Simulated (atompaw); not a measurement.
**Pseudopotential generation for tungsten: PAW (atompaw), PBE**

Do these settings give a usable potential? It is generated, then checked for scattering, ghosts and hardness.

The numbers are computed with atompaw 4.2.0.5 (PBE, scalar-relativistic, spin-unpolarised reference atom).

## 1. The atom and the settings

The settings as typed:

- element: tungsten (W, Z = 74)
- type: PAW
- frozen core: [Kr] 4d10 4f14
- valence charge: 14
- reference configuration: 5s2 5p6 5d4 6s2 6p0
- partial waves: 5s (bound): rc 1.95 bohr; 6s (bound): rc 1.75 bohr; 5p (bound): rc 2.00 bohr; 6p (bound, empty): rc 2.60 bohr; 5d (bound): rc 2.60 bohr; 5d channel at 0.55 Ry: rc 2.60 bohr
- local potential: troulliermartins scheme with l = 3 at 0 Ry, radius 1.90 bohr
- core correction: smooth core density matched at 1.80 bohr
- augmentation charge: sinc compensation charge, radius 1.95 bohr; PAW radius 2.60 bohr; waves and projectors: custom polynom2 7 10 vanderbiltortho

The nodes and maxima of the atom's own shells, from an earlier all-electron run, set the scale for the radii.

All-electron outer shells of the reference configuration (PBE, scalar-relativistic, ld1.x):

```tsv
shell	level (eV)	outermost node (bohr)	outermost maximum (bohr)
4d	-238.43	0.22	0.45
5s	-79.07	0.53	0.96
5p	-43.20	0.57	1.09
4f	-33.21	–	0.43
6s	-5.71	1.28	2.67
5d	-4.48	0.63	1.49
6p	-1.36	1.54	3.75
```

## 2. Generating the potential

File W.input:

```
W 74
GGA-PBE scalarrelativistic loggrid 2001 logderivrange -8 5 326
6 6 5 4 0 0
6 1 0
5 2 4
0 0 0
c
c
c
c
v
v
c
c
c
v
v
c
c
v
c
2
2.60 1.95 1.90 1.80
n
n
y
0.55
n
custom polynom2 7 10 vanderbiltortho sinc
3 0 troulliermartins
1.95
1.75
2.00
2.60
2.60
2.60
PWSCFOUT
UPFDX 0.0125d0 UPFXMIN -7.d0 UPFZMESH 74.d0
END
```

On the command line:

```bash
$ atompaw < W.input > W.log
```

The output, the file W (summary file):

```text
 Completed calculations for W (AE)

 Exchange-correlation type: GGA, Perdew-Burke-Ernzerhof

 Radial integration grid is logarithmic 
 r0 =   9.2376146E-05 h =   6.8358348E-03   n =      2001 rmax =   8.0000000E+01

 Scalar relativistic calculation

 AEatom converged in  45 iterations
   nz     =  74.00
   delta  =       2.139774971030E-14

 All Electron Orbital energies:         
  n  l      occupancy      energy
  1  0      2.0000000E+00 -5.1080332E+03
  2  0      2.0000000E+00 -8.8162503E+02
  3  0      2.0000000E+00 -2.0304446E+02
  4  0      2.0000000E+00 -4.1888081E+01
  5  0      2.0000000E+00 -5.8117821E+00
  6  0      2.0000000E+00 -4.1990118E-01
  2  1      6.0000000E+00 -7.7093738E+02
  3  1      6.0000000E+00 -1.7027152E+02
  4  1      6.0000000E+00 -3.1140205E+01
  5  1      6.0000000E+00 -3.1752986E+00
  6  1      0.0000000E+00 -1.0004376E-01
  3  2      1.0000000E+01 -1.3260473E+02
  4  2      1.0000000E+01 -1.7524289E+01
  5  2      4.0000000E+00 -3.2929849E-01
  4  3      1.4000000E+01 -2.4406542E+00

 Total energy
   Total                    :   -32285.02749805250642

 ---
 Completed calculations for W (SC)

 Exchange-correlation type: GGA, Perdew-Burke-Ernzerhof

 Radial integration grid is logarithmic 
 r0 =   9.2376146E-05 h =   6.8358348E-03   n =      2001 rmax =   8.0000000E+01

 Scalar relativistic calculation

 SCatom converged in   4 iterations
   nz     =  74.00
   delta  =       1.807289567106E-14

 Valence Electron Orbital energies:         
  n  l      occupancy      energy
   5  0      2.0000000E+00 -5.8117820E+00
   6  0      2.0000000E+00 -4.1990118E-01
   5  1      6.0000000E+00 -3.1752986E+00
   6  1      0.0000000E+00 -1.0004376E-01
   5  2      4.0000000E+00 -3.2929850E-01

 Total energy
   Total                    :   -32285.02749805777421
   Valence                  :     -759.40858007878705

 PAW parameters: 
       lmax =            2
         rc =    2.6044957748055020     
        irc =         1500
   rc_shape =    1.9544762204653581     
    rc_vloc =    1.9017558486705817     
    rc_core =    1.8005428120772022     
   Vloc: Norm-conserving Troullier-Martins with l= 3;e=   0.0000E+00
   Projector type: improved polynomial pseudization + Vanderbilt ortho.
   Sinc^2 compensation charge shape zeroed at   1.9545E+00

 Number of basis functions     6
 No.   n  nodes  l      Energy         Cp coeff         Occ
  1    5    4    0   -0.5811782E+01 -0.8494192E+00  0.2000000E+01
  2    6    5    0   -0.4199012E+00 -0.5968996E+01  0.2000000E+01
  3    5    3    1   -0.3175299E+01  0.4061283E+00  0.6000000E+01
  4    6    4    1   -0.1000438E+00  0.9869031E+01  0.0000000E+00
  5    5    2    2   -0.3292985E+00 -0.1122593E+02  0.4000000E+01
  6  999    3    2    0.5500000E+00 -0.1038743E+01  0.0000000E+00

 Eigenvalues of overlap operator (in the basis of projectors):
    1        6.64725301E-01
    2        7.03439110E-01
    3        1.02707328E+00
    4        3.77333801E+01
    5        4.40724566E+03
    6        6.41925148E+03

 Orbital leakage outside PAW augmentation regions
   orb  is_core?  %out_of_sphere
   1 0    T           0.00
   2 0    T           0.00
   3 0    T          -0.00
   4 0    T           0.00
   5 0    F           0.11
   6 0    F          66.27
   2 1    T           0.00
   3 1    T           0.00
   4 1    T           0.00
   5 1    F           0.88
   6 1    F          91.30
   3 2    T           0.00
   4 2    T           0.00
   5 2    F          23.36
   4 3    T           0.03

 Summary of PAW energies
   Total valence energy     :   -759.40862538539943
   Smooth energy            :    -21.77239664092305
   One center               :   -737.63622874447640
   Smooth kinetic           :     27.65987872333443
   Vloc energy              :    -50.53497891411820
   Smooth exch-corr         :    -12.67120662555326
   One-center xc            :   -632.69324673065967
```

Run time: 14 s. Hardware: 1 thread of Intel Xeon 6975P-C, shared host.

All-electron and pseudo partial waves u(r) = r·R(r), from the program's wave files:

| r (bohr) | 6p AE | 6p PS | 6s AE | 6s PS |
| --- | --- | --- | --- | --- |
| 0.100 | -0.0400 | 0.0004 | -0.0451 | -0.0964 |
| 0.200 | -0.0387 | 0.0017 | -0.0605 | -0.1863 |
| 0.300 | 0.0855 | 0.0039 | 0.1526 | -0.2637 |
| 0.400 | 0.1125 | 0.0069 | 0.1653 | -0.3235 |
| 0.500 | 0.0525 | 0.0110 | 0.0287 | -0.3623 |
| 0.600 | -0.0356 | 0.0160 | -0.1304 | -0.3780 |
| 0.700 | -0.1141 | 0.0221 | -0.2443 | -0.3701 |
| 0.800 | -0.1677 | 0.0293 | -0.2956 | -0.3400 |
| 0.900 | -0.1940 | 0.0377 | -0.2903 | -0.2900 |
| 1.000 | -0.1964 | 0.0474 | -0.2427 | -0.2237 |
| 1.100 | -0.1799 | 0.0585 | -0.1675 | -0.1451 |
| 1.200 | -0.1497 | 0.0711 | -0.0771 | -0.0587 |
| 1.300 | -0.1104 | 0.0852 | 0.0190 | 0.0310 |
| 1.400 | -0.0655 | 0.1010 | 0.1143 | 0.1206 |
| 1.500 | -0.0180 | 0.1185 | 0.2042 | 0.2066 |
| 1.600 | 0.0302 | 0.1377 | 0.2864 | 0.2868 |
| 1.700 | 0.0776 | 0.1586 | 0.3593 | 0.3593 |
| 1.800 | 0.1233 | 0.1812 | 0.4226 | 0.4226 |
| 1.900 | 0.1664 | 0.2055 | 0.4763 | 0.4763 |
| 2.000 | 0.2068 | 0.2311 | 0.5208 | 0.5208 |
| 2.100 | 0.2443 | 0.2577 | 0.5568 | 0.5568 |
| 2.200 | 0.2786 | 0.2850 | 0.5851 | 0.5851 |
| 2.300 | 0.3098 | 0.3122 | 0.6064 | 0.6064 |
| 2.400 | 0.3381 | 0.3386 | 0.6214 | 0.6214 |
| 2.500 | 0.3634 | 0.3635 | 0.6308 | 0.6308 |
| 2.600 | 0.3859 | 0.3859 | 0.6354 | 0.6354 |

## 3. Scattering by logarithmic derivatives

Taken from the files of the generation run. The phase is arctan(r·u′/u) with u = r·R, unwrapped, with energies in Ry. A pole is an energy at which the radial function vanishes at the test radius. The pseudo phase is shifted by a multiple of π to meet the all-electron one at the reference energy. Levels narrower than the energy grid can be missing from the poles. The last column is the largest difference on the grid between −1 and +1 Ry.

```tsv
channel	radius (bohr)	reference (Ry)	poles AE	poles PS	window around the reference with phases within 0.05 rad (Ry)	largest difference near zero (rad)
s	2.60	-0.42	-5.78, 2.27	-6.50, -5.78, 2.30	above -6.5	0.002
p	2.60	-0.10	-3.08, 3.98	-3.08, 1.59	below 0.4	0.307
d	2.60	-0.33	0.31	0.31, 4.73	below 2.4	0.001
```

Phases (rad) along the scan:

| E (Ry) | p AE | p PS | s AE | s PS |
| --- | --- | --- | --- | --- |
| -8.00 | 1.427 | 1.423 | 1.422 | 4.564 |
| -7.52 | 1.421 | 1.418 | 1.416 | 4.557 |
| -7.04 | 1.415 | 1.411 | 1.408 | 4.549 |
| -6.56 | 1.408 | 1.404 | 1.398 | 4.529 |
| -6.08 | 1.400 | 1.396 | 1.370 | 1.372 |
| -5.60 | 1.391 | 1.385 | -1.719 | -1.718 |
| -5.12 | 1.379 | 1.373 | -1.750 | -1.750 |
| -4.64 | 1.362 | 1.356 | -1.767 | -1.767 |
| -4.16 | 1.337 | 1.329 | -1.784 | -1.783 |
| -3.68 | 1.275 | 1.266 | -1.804 | -1.803 |
| -3.20 | -1.175 | -1.176 | -1.828 | -1.828 |
| -2.72 | -1.734 | -1.740 | -1.862 | -1.861 |
| -2.24 | -1.793 | -1.800 | -1.910 | -1.909 |
| -1.76 | -1.838 | -1.845 | -1.986 | -1.985 |
| -1.28 | -1.891 | -1.897 | -2.124 | -2.124 |
| -0.80 | -1.966 | -1.970 | -2.444 | -2.443 |
| -0.32 | -2.092 | -2.093 | -3.276 | -3.276 |
| 0.16 | -2.353 | -2.357 | -4.102 | -4.101 |
| 0.64 | -2.989 | -3.138 | -4.420 | -4.419 |
| 1.12 | -3.866 | -4.235 | -4.561 | -4.559 |
| 1.60 | -4.290 | -4.719 | -4.641 | -4.639 |
| 2.08 | -4.473 | -5.202 | -4.695 | -4.692 |
| 2.56 | -4.571 | -6.533 | -4.737 | -4.734 |
| 3.04 | -4.633 | -7.323 | -4.774 | -4.769 |
| 3.52 | -4.678 | -7.548 | -4.809 | -4.803 |
| 4.00 | -4.713 | -7.652 | -4.848 | -4.838 |
| 4.48 | -4.745 | -7.714 | -4.894 | -4.879 |
| 4.96 | -4.774 | -7.758 | -4.958 | -4.932 |

## 4. Cutoff and ghost test in a Bessel basis

A separate test, outside the generator: the pseudo-atom's Hamiltonian at the reference potential is diagonalised in spherical Bessel functions j_l(qr) that vanish at 20 bohr, with q² up to the cutoff.

All-electron valence levels (Ry): 5s -5.8118, 6s -0.4199, 5p -3.1753, 6p -0.1000, 5d -0.3293. The lowest levels of each channel (Ry) by cutoff; the last column sums, over occupied levels, occupation times the distance from the level at 400 Ry. A positive value at high cutoff is not a bound level.

| cutoff (Ry) | s #1 | s #2 | s #3 | p #1 | p #2 | d #1 | f #1 | Σ f·Δε (mRy) |
| --- | --- | --- | --- | --- | --- | --- | --- | --- |
| 8 | -5.6601 | -0.3861 | 0.0051 | -1.6603 | -0.0982 | -0.2608 | 0.1093 | 9734.8 |
| 12 | -5.7934 | -0.4150 | 0.0023 | -3.0319 | -0.0997 | -0.3075 | 0.1093 | 994.1 |
| 18 | -5.8115 | -0.4198 | 0.0018 | -3.1717 | -0.0999 | -0.3241 | 0.1093 | 43.2 |
| 21 | -5.8117 | -0.4199 | 0.0018 | -3.1748 | -0.1000 | -0.3242 | 0.1093 | 23.4 |
| 30 | -5.8118 | -0.4199 | 0.0012 | -3.1753 | -0.1000 | -0.3278 | 0.1093 | 6.4 |
| 40 | -5.8118 | -4.4581 | -0.4199 | -3.1753 | -0.1000 | -0.3284 | 0.1093 | 3.8 |
| 50 | -5.9654 | -5.8118 | -0.4199 | -3.1753 | -0.1000 | -0.3290 | 0.1093 | 1.5 |
| 55 | -6.2146 | -5.8118 | -0.4199 | -3.1753 | -0.1000 | -0.3290 | 0.1093 | 1.5 |
| 70 | -6.4791 | -5.8118 | -0.4199 | -3.1753 | -0.1000 | -0.3292 | 0.1093 | 0.6 |
| 90 | -6.5153 | -5.8118 | -0.4199 | -3.1753 | -0.1000 | -0.3292 | 0.1093 | 0.3 |
| 400 | -6.5202 | -5.8118 | -0.4199 | -3.1753 | -0.1000 | -0.3293 | 0.1093 | 0.0 |

The sum stays within 10 mRy from 30 Ry and within 1 mRy from 70 Ry. The sum leaves out empty levels, which can need more. Ghost test: ghost state, bound below the all-electron valence or empty levels of the same l: s at -88.7 eV.

## 5. Outcome

```
                                                quantity                                      value
               cutoffs for 10 and 1 mRy, occupied levels                            30 Ry and 70 Ry
                                            bound ghosts                             s at -88.71 eV
largest phase difference near zero energy, channels read                                  0.307 rad
         lowest eigenvalue of the overlap (Bessel basis)                                  0.504 (s)
        share of valence orbitals outside the PAW sphere  5s 0 %, 6s 66 %, 5p 1 %, 6p 91 %, 5d 23 %
                                                UPF file                                    written
```

What this shows: It has a bound ghost (s), a state that the atom doesn't have, and that rules the file out. By its cutoff, 30 Ry for the looser tolerance, it is soft on the atom at that tolerance. The slowest occupied level is 5d: taken alone it needs 40 Ry to come within 1 mRy, against 21 Ry for 5p. Of the channels read, p scatters worst near zero energy, by up to 0.31 rad. In the p channel the atom's pole at 3.98 Ry sits lower, at 1.59 Ry, in the pseudo curve. These are tests on the free atom; a crystal test is still owed.
